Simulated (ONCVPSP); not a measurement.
# Pseudopotential generation for Ni: ONCV, PBE

Do these settings give a usable potential? It is generated, then checked for transferability, scattering, ghosts and hardness.

Program: ONCVPSP 4.0.1.1 (patched build). Reference atom: PBE, scalar-relativistic, spherical and spin-unpolarised. All values are calculated.

## (1) The design

The settings as typed:

| Item | Value |
| --- | --- |
| element | nickel (Ni, Z = 28) |
| type | optimised norm-conserving Vanderbilt (ONCV) |
| frozen core | [Ne] |
| valence charge | 18 |
| reference configuration | 3s2 3p6 3d8 4s1 (charge +1) |
| partial waves | 3s+4s: rc 1.25 bohr, ncon 4, nbas 7, qcut 7.9 1/bohr, 2 projectors; 3p: rc 1.00 bohr, ncon 5, nbas 9, qcut 15.9 1/bohr, 2 projectors, debl 2.5 Ha; 3d: rc 0.80 bohr, ncon 5, nbas 9, qcut 10.9 1/bohr, 3 projectors, debl 0.6 Ha; f scattering state at 0.25 Ha: rc 1.10 bohr, ncon 3, nbas 6, qcut 9.3 1/bohr, 2 projectors, debl 2.4 Ha |
| local potential | polynomial inside 0.50 bohr (lpopt 3, dvloc0 6 Ha) |
| core correction | Teter function, fcfact 3, rcfact 1.7 |

An earlier all-electron run gives the scale for the radii.

All-electron outer shells of the reference configuration (PBE, scalar-relativistic, ld1.x):

| shell | level (eV) | outermost node (bohr) | outermost maximum (bohr) |
| --- | --- | --- | --- |
| 2p | -853.66 | – | 0.16 |
| 3s | -120.17 | 0.30 | 0.64 |
| 3p | -80.51 | 0.27 | 0.65 |
| 3d | -17.92 | – | 0.63 |
| 4s | -13.18 | 0.92 | 2.13 |
| 4p | -7.58 | 0.99 | 2.70 |

## (2) The generation run

Ni.dat reads:

```
# ATOM AND REFERENCE CONFIGURATION
# atsym  z   nc   nv     iexc    psfile
  Ni 28.00    3    4        4      upf
#
#   n    l    f
    1    0    2.00
    2    0    2.00
    2    1    6.00
    3    0    2.00
    3    1    6.00
    3    2    8.00
    4    0    1.00
#
# PSEUDOPOTENTIAL AND OPTIMIZATION
# lmax
    3
#
#   l,   rc,      ep,       ncon, nbas, qcut
    0    1.25    0.00    4    7    7.90
    1    1.00    0.00    5    9   15.90
    2    0.80    0.00    5    9   10.90
    3    1.10    0.25    3    6    9.30
#
# LOCAL POTENTIAL
# lloc, lpopt,  rc(5),   dvloc0
    4    3    0.50    6.00
#
# VANDERBILT-KLEINMAN-BYLANDER PROJECTORs
# l, nproj, debl
    0    2    1.80
    1    2    2.50
    2    3    0.60
    3    2    2.40
#
# MODEL CORE CHARGE
# icmod, fcfact, rcfact
    3    3.00    1.70
#
# LOG DERIVATIVE ANALYSIS
# epsh1, epsh2, depsh
   -6.00    5.00    0.04
#
# OUTPUT GRID
# rlmax, drl
    6.00    0.01
#
# TEST CONFIGURATIONS
# ncnf
    4
# nvcnf
#   n    l    f
    4
    3    0    2.00
    3    1    6.00
    3    2    8.00
    4    0    2.00
#
    4
    3    0    2.00
    3    1    6.00
    3    2    8.00
    4    0    0.00
#
    4
    3    0    2.00
    3    1    6.00
    3    2    7.00
    4    0    0.00
#
    5
    3    0    2.00
    3    1    6.00
    3    2    8.00
    4    0    1.00
    4    1    1.00
#
```

Started as:

```sh
$ oncvpsp.x < Ni.dat > Ni.out
```

What the program wrote to Ni.out (without the consistency checks and plot data):

```text
ONCVPSP  (Optimized Norm-Conservinng Vanderbilt PSeudopotential)
scalar-relativistic version 4.0.1.1, modified

#   n    l    f        energy (Ha)
    1    0    2.00    -3.0212971E+02
    2    0    2.00    -3.6411059E+01
    2    1    6.00    -3.1371530E+01
    3    0    2.00    -4.4161002E+00
    3    1    6.00    -2.9587233E+00
    3    2    8.00    -6.5871516E-01
    4    0    1.00    -4.8450941E-01

Reference configufation results
  iterations    27
  all-electron total energy (Ha)   -1.52019455D+03

Begin loop to  construct optimized pseudo wave functions
and semi-local pseudopoentials for all angular momenta

Calculating optimized projector #   1

 for l=   0

    Fraction of norm inside rc  0.948629
    Optimizing pswf for qcut=   7.91 a_B^-1,  ecut=  31.25 Ha
    Residual kinetic energy error=  1.41D-04 Ha

    Energy error per electron        Cutoff
         Ha          eV             Ha
         0.01000     0.27211       11.08
         0.00100     0.02721       24.09
         0.00010     0.00272       36.74
         0.00001     0.00027       81.11

Calculating optimized projector #   2

 for l=   0

    Fraction of norm inside rc  0.049512
    Optimizing pswf for qcut=   7.91 a_B^-1,  ecut=  31.25 Ha
    Residual kinetic energy error=  1.36D-04 Ha

    Energy error per electron        Cutoff
         Ha          eV             Ha
         0.01000     0.27211        8.77
         0.00100     0.02721       22.13
         0.00010     0.00272       33.02
         0.00001     0.00027       92.07

WARNING wellstate: negative energy specified for n= 4 l=  1
WARNING scattering state with energy  0.25000000
WARNING will be used for the first projector

   Wellstate for l =  1  n =  5
     eigenvalue =   0.2500
     asymptotic potential =   0.7500
     half-point radius =  6.0752

Calculating optimized projector #   1

 for l=   1

    Fraction of norm inside rc  0.787493
    Optimizing pswf for qcut=  15.88 a_B^-1,  ecut= 126.15 Ha
    Residual kinetic energy error=  4.25D-07 Ha

    Energy error per electron        Cutoff
         Ha          eV             Ha
         0.01000     0.27211       31.92
         0.00100     0.02721       75.92
         0.00010     0.00272       95.23
         0.00001     0.00027      109.15

Calculating optimized projector #   2

 for l=   1

    Fraction of norm inside rc  0.018536
    Optimizing pswf for qcut=  15.88 a_B^-1,  ecut= 126.15 Ha
    Residual kinetic energy error=  2.80D-08 Ha

    Energy error per electron        Cutoff
         Ha          eV             Ha
         0.01000     0.27211       20.39
         0.00100     0.02721       30.30
         0.00010     0.00272       71.52
         0.00001     0.00027       93.23

WARNING wellstate: negative energy specified for n= 4 l=  2
WARNING scattering state with energy  0.25000000
WARNING will be used for the first projector

   Wellstate for l =  2  n =  4
     eigenvalue =   0.2500
     asymptotic potential =   0.7500
     half-point radius =  4.2049

   Wellstate for l =  2  n =  5
     eigenvalue =   0.8500
     asymptotic potential =   1.3500
     half-point radius =  4.8435

Calculating optimized projector #   1

 for l=   2

    Fraction of norm inside rc  0.453522
    Optimizing pswf for qcut=  10.90 a_B^-1,  ecut=  59.41 Ha
    Residual kinetic energy error=  1.63D-01 Ha

    Energy error per electron        Cutoff
         Ha          eV             Ha
         0.01000     0.27211      364.01
         0.00100     0.02721      452.14
         0.00010     0.00272      497.55
         0.00001     0.00027      604.24

Calculating optimized projector #   2

 for l=   2

    Fraction of norm inside rc  0.049690
    Optimizing pswf for qcut=  10.90 a_B^-1,  ecut=  59.41 Ha
    Residual kinetic energy error=  2.02D-02 Ha

    Energy error per electron        Cutoff
         Ha          eV             Ha
         0.01000     0.27211       67.46
         0.00100     0.02721      352.52
         0.00010     0.00272      570.99
         0.00001     0.00027      626.05

Calculating optimized projector #   3

 for l=   2

    Fraction of norm inside rc  0.038055
    Optimizing pswf for qcut=  10.90 a_B^-1,  ecut=  59.41 Ha
    Residual kinetic energy error=  2.02D-02 Ha

    Energy error per electron        Cutoff
         Ha          eV             Ha
         0.01000     0.27211       68.42
         0.00100     0.02721      509.48
         0.00010     0.00272      588.64
         0.00001     0.00027      636.78

   Wellstate for l =  3  n =  4
     eigenvalue =   0.2500
     asymptotic potential =   0.7500
     half-point radius =  6.9982

   Wellstate for l =  3  n =  5
     eigenvalue =   2.6500
     asymptotic potential =   3.1500
     half-point radius =  3.0314

Calculating optimized projector #   1

 for l=   3

    Fraction of norm inside rc  0.000271
    Optimizing pswf for qcut=   9.31 a_B^-1,  ecut=  43.30 Ha
    Residual kinetic energy error=  4.48D-07 Ha

    Energy error per electron        Cutoff
         Ha          eV             Ha
         0.01000     0.27211        1.71
         0.00100     0.02721        4.44
         0.00010     0.00272       13.68
         0.00001     0.00027       27.37

Calculating optimized projector #   2

 for l=   3

    Fraction of norm inside rc  0.036712
    Optimizing pswf for qcut=   9.31 a_B^-1,  ecut=  43.30 Ha
    Residual kinetic energy error=  1.85D-04 Ha

    Energy error per electron        Cutoff
         Ha          eV             Ha
         0.01000     0.27211       20.89
         0.00100     0.02721       34.81
         0.00010     0.00272       46.17
         0.00001     0.00027       82.24

Construct Vanderbilt / Kleinmman-Bylander projectors

B matrix Hermiticity error, ll=   0
   1   2    4.7209E-04

  Orthonormal projector coefficients  2.2067E+01  3.0310E+00

B matrix Hermiticity error, ll=   1
   1   2   -2.7046E-04

  Orthonormal projector coefficients  1.6168E+01  2.2951E+00

B matrix Hermiticity error, ll=   2
   1   2    8.8475E-05
   1   3   -1.3410E-04
   2   3    1.8930E-05

  Orthonormal projector coefficients -4.2708E+02 -5.6151E+01 -1.2190E+01

B matrix Hermiticity error, ll=   3
   1   2    1.9843E-06

  Orthonormal projector coefficients -2.0740E+01 -7.5252E+00

Model core correction analysis
  based on d2Exc/dn_idn_j

d2excae - all-electron derivatives

   -4.354892D-02   -4.037070D-02   -2.962180D-02   -2.493059D-03
   -4.037090D-02   -3.873192D-02   -2.924467D-02   -3.028382D-03
   -2.962219D-02   -2.924489D-02   -2.718470D-02   -8.575417D-03
   -2.492519D-03   -3.027327D-03   -8.573042D-03   -4.275356D-02

d2excps - pseudofunction derivatives with no core correction

   -5.373557D-02   -4.060293D-02   -3.198987D-02   -3.508173D-03
   -4.060426D-02   -3.972058D-02   -3.229260D-02   -3.014572D-03
   -3.199109D-02   -3.229277D-02   -2.942215D-02   -8.674565D-03
   -3.507918D-03   -3.013510D-03   -8.672195D-03   -4.283848D-02

rms 2nd derivative error    2.976445E-03

rmatch, rhocmatch    0.3668   67.6974

Teter function model core charge with specified parameters

d2excps - pseudofunction derivatives with core correction

   -3.791431D-02   -3.587251D-02   -2.870110D-02   -2.247630D-03
   -3.587241D-02   -3.678538D-02   -2.974920D-02   -2.659753D-03
   -2.870118D-02   -2.974937D-02   -2.707122D-02   -8.438079D-03
   -2.247059D-03   -2.658682D-03   -8.435702D-03   -4.273780D-02

rms 2nd derivative error    2.217207E-03

Pseudoatom total energy -170.304303

Diagnostic tests using Vanderbilt-Kleinman-Bylander pseudopotentials
  1 or more projectors used as specified by nproj input data

   l    rcore       rmatch      e in        delta e   norm test  slope test

   0   1.2503915   1.2883561  -4.4161002   0.0000054   1.0002135   1.0001976
   0   1.2503915   1.2883561  -0.4845094   0.0000075   1.0000478   1.0000392

   1   1.0021223   1.0325489  -2.9587233  -0.0000171   1.0001885   1.0002266
   1   1.0021223   1.0325489   0.2500000   0.0000547   1.0004539   1.0004539

   2   0.8031477   0.8275330  -0.6587152   0.0000347   1.0001533   1.0001346
   2   0.8031477   0.8275330   0.2500000   0.0000164   1.0003431   1.0003431
   2   0.8031477   0.8275330   0.8500000   0.0000078   1.0003770   1.0003770

   3   1.1027788   1.1362616   0.2500000  -0.0001378   1.0000983   1.0000983
   3   1.1027788   1.1362616   2.6500000  -0.0000448   1.0001706   1.0001706

 Testing for bound ghosts
   n   l    E NL Schr. Eq   E Basis Diag.   E Cutoff

   1   0       -4.416095       -4.416045    121.60
   2   0       -0.484502       -0.355732    121.60

   2   1       -2.958740       -2.958317    393.76

       2                      -50.307597    858.00  WARNING - GHOST(-)
   3   2       -0.658680       -0.597727    858.00

   4   3       -0.033188        1.269964    173.67

 Testing for highly-localized positive-energy ghosts
       l    <radius>/rc     E Basis Diag.   E Cutoff

       0        0.910705       10.291675    121.60  WARNING - GHOST(+)

       2        0.942132      143.557634    858.00  WARNING - GHOST(+)

       2        0.731547      272.598491    858.00  WARNING - GHOST(+)

Test configuration 0

   n   l     f        eae           eps        diff
   1   0  2.0000 -302.12970706
   2   0  2.0000  -36.41105929
   2   1  6.0000  -31.37153017
   3   0  2.0000   -4.41610021   -4.41609483    5.38D-06
   3   1  6.0000   -2.95872329   -2.95874043   -1.71D-05
   3   2  8.0000   -0.65871516   -0.65868041    3.47D-05
   4   0  1.0000   -0.48450941   -0.48450189    7.51D-06

    Total energies and differences
      AE_ref= -1.52019455D+03  AE_tst= -1.52019455D+03  dif=  0.00D+00
      PS_ref= -1.70304303D+02  PS_tst= -1.70304303D+02  dif= -6.54D-13
      PSP excitation error=  6.54D-13

Test configuration 1

   n   l     f        eae           eps        diff
   1   0  2.0000 -301.79302479
   2   0  2.0000  -36.08165790
   2   1  6.0000  -31.04152425
   3   0  2.0000   -4.08135507   -4.08151122   -1.56D-04
   3   1  6.0000   -2.62346029   -2.62361884   -1.59D-04
   3   2  8.0000   -0.32611809   -0.32602203    9.61D-05
   4   0  2.0000   -0.20737762   -0.20739057   -1.30D-05

    Total energies and differences
      AE_ref= -1.52019455D+03  AE_tst= -1.52053716D+03  dif= -3.43D-01
      PS_ref= -1.70304303D+02  PS_tst= -1.70646955D+02  dif= -3.43D-01
      PSP excitation error=  4.04D-05

Test configuration 2

   n   l     f        eae           eps        diff
   1   0  2.0000 -302.52322818
   2   0  2.0000  -36.79354193
   2   1  6.0000  -31.75492161
   3   0  2.0000   -4.80484065   -4.80477326    6.74D-05
   3   1  6.0000   -3.34774717   -3.34759655    1.51D-04
   3   2  8.0000   -1.04241554   -1.04249981   -8.43D-05

    Total energies and differences
      AE_ref= -1.52019455D+03  AE_tst= -1.51955692D+03  dif=  6.38D-01
      PS_ref= -1.70304303D+02  PS_tst= -1.69666636D+02  dif=  6.38D-01
      PSP excitation error= -3.67D-05

Test configuration 3

   n   l     f        eae           eps        diff
   1   0  2.0000 -303.27509033
   2   0  2.0000  -37.56643301
   2   1  6.0000  -32.52586860
   3   0  2.0000   -5.53382286   -5.53662590   -2.80D-03
   3   1  6.0000   -4.06840434   -4.06889809   -4.94D-04
   3   2  7.0000   -1.72953876   -1.72934925    1.90D-04

    Total energies and differences
      AE_ref= -1.52019455D+03  AE_tst= -1.51818005D+03  dif=  2.01D+00
      PS_ref= -1.70304303D+02  PS_tst= -1.68289685D+02  dif=  2.01D+00
      PSP excitation error= -1.15D-04

Test configuration 4

   n   l     f        eae           eps        diff
   1   0  2.0000 -301.86620014
   2   0  2.0000  -36.15087028
   2   1  6.0000  -31.11097911
   3   0  2.0000   -4.15428891   -4.15453113   -2.42D-04
   3   1  6.0000   -2.69660547   -2.69671761   -1.12D-04
   3   2  8.0000   -0.39729886   -0.39724404    5.48D-05
   4   0  1.0000   -0.25293995   -0.25294675   -6.80D-06
   4   1  1.0000   -0.07773004   -0.07772839    1.64D-06

    Total energies and differences
      AE_ref= -1.52019455D+03  AE_tst= -1.52036827D+03  dif= -1.74D-01
      PS_ref= -1.70304303D+02  PS_tst= -1.70478033D+02  dif= -1.74D-01
      PSP excitation error=  1.47D-05
```

Wall time 9.3 s (1 thread of Neoverse-N1, shared host).

The projector energies used in the p channel were -2.959, 0.250 Ha; the program set a typed value aside. The projector energies used in the d channel were -0.659, 0.250, 0.850 Ha; the program set a typed value aside.

All-electron and pseudo partial waves u(r) = r·R(r), from the program's wave files:

```csv
r (bohr),3d AE,3d PS,3p AE,3p PS
0.062,0.0309,0.0039,-0.3986,0.0270
0.125,0.1523,0.0404,-0.6406,0.1078
0.188,0.3272,0.1494,-0.4905,0.2369
0.250,0.5059,0.3206,-0.1380,0.4009
0.312,0.6637,0.5154,0.2582,0.5863
0.375,0.7913,0.7266,0.6148,0.7768
0.438,0.8842,0.9308,0.8886,0.9489
0.500,0.9438,1.0516,1.0708,1.0828
0.562,0.9764,1.0604,1.1761,1.1717
0.625,0.9873,1.0170,1.2189,1.2132
0.688,0.9811,0.9847,1.2134,1.2105
0.750,0.9629,0.9628,1.1747,1.1738
0.812,0.9364,0.9362,1.1144,1.1142
0.875,0.9037,0.9035,1.0397,1.0395
0.938,0.8674,0.8673,0.9582,0.9580
1.000,0.8298,0.8297,0.8760,0.8758
1.062,0.7914,0.7913,0.7949,0.7947
1.125,0.7523,0.7522,0.7157,0.7156
1.188,0.7139,0.7138,0.6412,0.6411
1.250,0.6770,0.6769,0.5731,0.5730
1.312,0.6413,0.6412,0.5104,0.5103
1.375,0.6064,0.6064,0.4525,0.4524
1.438,0.5731,0.5730,0.4001,0.4000
1.500,0.5417,0.5416,0.3537,0.3536
1.562,0.5119,0.5118,0.3121,0.3120
1.625,0.4830,0.4830,0.2744,0.2743
```

Densities times 4π (e/bohr³); a dash where the program caps the true core:

```csv
r (bohr),pseudo valence,true core,model core
0.062,19,–,196.8
0.188,31.25,–,152
0.312,57.52,165.6,90.18
0.438,75.91,20.46,39.16
0.562,63.11,2.407,12.03
0.688,40.67,0.2648,2.193
0.812,25.42,0.02985,0.1688
0.938,15.03,0.003274,2.304e-05
1.062,8.817,0.0003781,0.003989
1.188,5.17,4.255e-05,0.000361
1.312,3.136,4.976e-06,0.0001308
1.438,1.957,5.633e-07,0.0001113
1.562,1.279,1e-07,4.597e-07
```

## (3) Transferability, from the output's test configurations

The tests as a table, with energies relative to 3s2 3p6 3d8 4s1.

```csv
valence configuration,charge,ΔE all-electron (eV),error AE − PS (meV)
3s2 3p6 3d8 4s2,0,-9.323,+1.1
3s2 3p6 3d8 4s0,+2,17.351,-1.0
3s2 3p6 3d7 4s0,+3,54.817,-3.1
3s2 3p6 3d8 4s1 4p1,0,-4.727,+0.4
```

## (4) Does it scatter like the atom?

Taken from the files of the generation run. The phase is arctan(r·R′/R) of the radial function R, unwrapped, with energies in Ha. A pole is an energy at which the radial function vanishes at the test radius. The pseudo phase is shifted by a multiple of π to meet the all-electron one at the reference energy. Levels narrower than the energy grid can be missing from the poles. The last column is the largest difference on the grid between −0.5 and +0.5 Ha.

| channel | radius (bohr) | reference (Ha) | poles AE | poles PS | window around the reference with phases within 0.05 rad (Ha) | largest difference near zero (rad) |
| --- | --- | --- | --- | --- | --- | --- |
| s | 1.27 | -0.48 | -3.77 | -3.77 | the whole range | 0.000 |
| p | 1.01 | -2.96 | -0.51 | -0.51 | the whole range | 0.000 |
| d | 0.81 | -0.66 | 4.24 | 4.24 | the whole range | 0.000 |
| f | 1.12 | 0.25 | none | none | the whole range | 0.000 |

Phases (rad) along the scan:

```csv
E (Ha),s AE,s PS,d AE,d PS
-5.96,0.867,0.867,0.863,0.863
-5.40,0.321,0.321,0.781,0.782
-4.84,-0.876,-0.876,0.676,0.676
-4.28,-1.397,-1.397,0.539,0.539
-3.72,-1.584,-1.584,0.359,0.359
-3.16,-1.686,-1.686,0.130,0.130
-2.60,-1.760,-1.760,-0.140,-0.140
-2.04,-1.825,-1.826,-0.420,-0.420
-1.48,-1.893,-1.893,-0.672,-0.672
-0.92,-1.972,-1.972,-0.877,-0.877
-0.36,-2.074,-2.074,-1.036,-1.036
0.20,-2.218,-2.218,-1.158,-1.158
0.76,-2.438,-2.439,-1.253,-1.253
1.32,-2.786,-2.788,-1.329,-1.329
1.88,-3.259,-3.265,-1.391,-1.391
2.44,-3.707,-3.715,-1.443,-1.443
3.00,-4.012,-4.021,-1.488,-1.488
3.56,-4.204,-4.212,-1.527,-1.527
4.12,-4.327,-4.336,-1.563,-1.563
4.68,-4.412,-4.422,-1.597,-1.597
```

## (5) Plane-wave cutoff and ghosts

From the same output: the cutoffs (Ha) at which the residual kinetic energy of the hardest occupied pseudo-wave falls to 1 and 0.1 mHa per electron are 452 Ha and 498 Ha.

The program's own ghost test: GHOST(-) flagged for d at -1368.9 eV; GHOST(+) flagged for s at 280.1 eV, d at 3906.4 eV, d at 7417.8 eV.

Cutoff (Ha) at which the first wave of each channel reaches a given error (Ha per electron):

```csv
error,s,p,d,f
1.0e-02,11.1,31.9,364.0,1.7
3.2e-03,14.7,62.2,418.6,2.6
1.0e-03,24.1,75.9,452.1,4.4
3.2e-04,28.2,86.5,476.1,8.1
1.0e-04,36.7,95.2,497.5,13.7
3.2e-05,71.5,102.7,518.3,20.5
1.0e-05,81.1,109.2,604.2,27.4
```

## (6) Results

| quantity | value |
| --- | --- |
| cutoffs for 1 and 0.1 mHa per electron, occupied waves | 452 Ha and 498 Ha |
| bound ghosts | d at -1368.94 eV |
| GHOST(+) flags | s at 280 eV, d at 3906 eV, d at 7418 eV |
| largest test error (AE − PS) | -3.1 meV, for 3s2 3p6 3d7 4s0 |
| largest phase difference near zero energy, channels read | 0.000 rad |
| rms error of d²Exc/dn², without and with the model core | 2.98 and 2.22 mHa |
| projector energies reset by the program | p: -2.959, 0.250 Ha; d: -0.659, 0.250, 0.850 Ha |

In words: It has a bound ghost (d), a state that the atom doesn't have, and that rules the file out. By total energies transferability is very good: the largest error is 3.1 meV on 54.8 eV, for 3s2 3p6 3d7 4s0. Atomic tests can pass in spite of a ghost, since they solve only for the levels asked. The potential is very hard: the looser tolerance needs 452 Ha. At the looser tolerance the 3d wave is the slowest; 3p needs 76 Ha. Near zero energy the phases of the channels with partial waves agree within 0.001 rad. The program also flags highly localised states, GHOST(+) (s, d).
